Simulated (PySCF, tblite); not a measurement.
# C5H12ClGeN: geometry, infrared bands and NMR shifts

Aim: predict the infrared bands and NMR shifts of C5H12ClGeN (`C[N](C1CC1)[Ge@H]([CH3])[Cl]`).

Computed with tblite 0.8.0 and PySCF 2.14.0, with density-fitted response routines of our own, on a single molecule in the gas phase. Atoms count from 0, in the outputs and in this text.

**1. The molecule as given**

20 atoms, charge 0, multiplicity 1; geometry from: force field or distance geometry start.

Bonds of the start (Å): C0–N1 1.47, N1–C2 1.45, C2–C3 1.54, C3–C4 1.51, N1–Ge5 1.88, Ge5–C6 1.95, Ge5–Cl7 2.16, C4–C2 1.52, C0–H8 1.11, C0–H9 1.11, C0–H10 1.12, C2–H11 1.11, C3–H12 1.10, C3–H13 1.11, C4–H14 1.12, C4–H15 1.12, Ge5–H16 1.56, C6–H17 1.10, C6–H18 1.11, C6–H19 1.11.

**2. Optimising the geometry with GFN2-xTB**

Job settings and geometry (Å):

```
{"job": {"kind": "relax", "xc": "GFN2-xTB", "basis": "xTB"}, "charge": 0, "multiplicity": 1}
C     -0.895900    -1.424000     1.399400
N     -0.291500    -0.270400     0.717300
C     -0.890900    -0.098400    -0.588500
C     -2.174300     0.743600    -0.565100
C     -0.885000     1.344200    -1.069100
Ge     1.536500    -0.638300     0.486200
C      2.449400     0.922700    -0.246400
Cl     1.825700    -2.318000    -0.841200
H     -0.430400    -1.577000     2.397000
H     -0.802000    -2.353800     0.804700
H     -1.987800    -1.227800     1.569700
H     -0.847000    -0.907400    -1.351200
H     -2.912300     0.486500    -1.341300
H     -2.473300     1.110700     0.441500
H     -0.848000     1.463700    -2.178700
H     -0.422800     2.081500    -0.371400
H      2.174900    -0.970600     1.866700
H      2.074100     1.114000    -1.267700
H      3.539500     0.728600    -0.274500
H      2.256100     1.801000     0.409500
```

Started as:

```
OMP_NUM_THREADS=1 python probes_run.py task.json out
```

This one command runs all jobs of the session in turn.

**Question.** This job is followed by: GFN2-xTB harmonic vibrations, gas phase; GIAO PBE0/pcSseg-1 NMR shielding, non-relativistic, gas phase. What will the session give for the following? strongest single infrared mode (GFN2-xTB); zero-point energy (GFN2-xTB); 13C shifts against TMS (PBE0/pcSseg-1); 1H shifts against TMS (PBE0/pcSseg-1, means over atoms taken as alike); 15N shifts against NH3 (PBE0/pcSseg-1); 73Ge shifts against GeMe4 (PBE0/pcSseg-1); 35Cl shifts against HCl (PBE0/pcSseg-1); surface potential, least and greatest.

The runs gave:

| quantity | value |
| --- | --- |
| strongest single infrared mode (GFN2-xTB) | 1845 cm⁻¹, 358 km/mol |
| zero-point energy (GFN2-xTB) | 99.0 kcal/mol |
| 13C shifts against TMS (PBE0/pcSseg-1) | 41.5, 35.3, 11.1, 8.4, 6.5 ppm |
| 1H shifts against TMS (PBE0/pcSseg-1, means over atoms taken as alike) | 5.54, 2.79, 2.35, 0.79, 0.60, 0.42, 0.39, 0.27 ppm |
| 15N shifts against NH3 (PBE0/pcSseg-1) | 72.7 ppm |
| 73Ge shifts against GeMe4 (PBE0/pcSseg-1) | 66 ppm |
| 35Cl shifts against HCl (PBE0/pcSseg-1) | -10 ppm |
| surface potential, least and greatest | -0.81 V and 0.91 V |

In words: Relaxing lowered the energy by 0.470 eV in 100 steps; the close pair that moved most is N1–Ge5, from 1.879 to 1.840 Å. All 54 modes are real, so the xTB geometry is a minimum. The strongest single mode, at 1845 cm⁻¹, moves mainly H16. GFN2-xTB is a fitted tight-binding method: band positions and strengths are rough. Its intensities can rank the bands wrongly. C0 (methyl carbon bonded to N) lies farthest downfield among carbon, at 41.5 ppm; deshielded by the electronegative neighbour. At PBE0/pcSseg-1: The widest tensor belongs to Ge5: span 200 ppm, with a paramagnetic part of -1492 ppm. Spin-orbit coupling is left out, which matters for shieldings and couplings at and beside the heavy atoms.

Wall time with 20 atoms in the input: PBE0/pcSseg-1 NMR shielding in PySCF, 1.7 min, on one thread of Intel Xeon at 2.7 GHz. Time covers all that its run computed. The hosts were shared, so the times are rough.
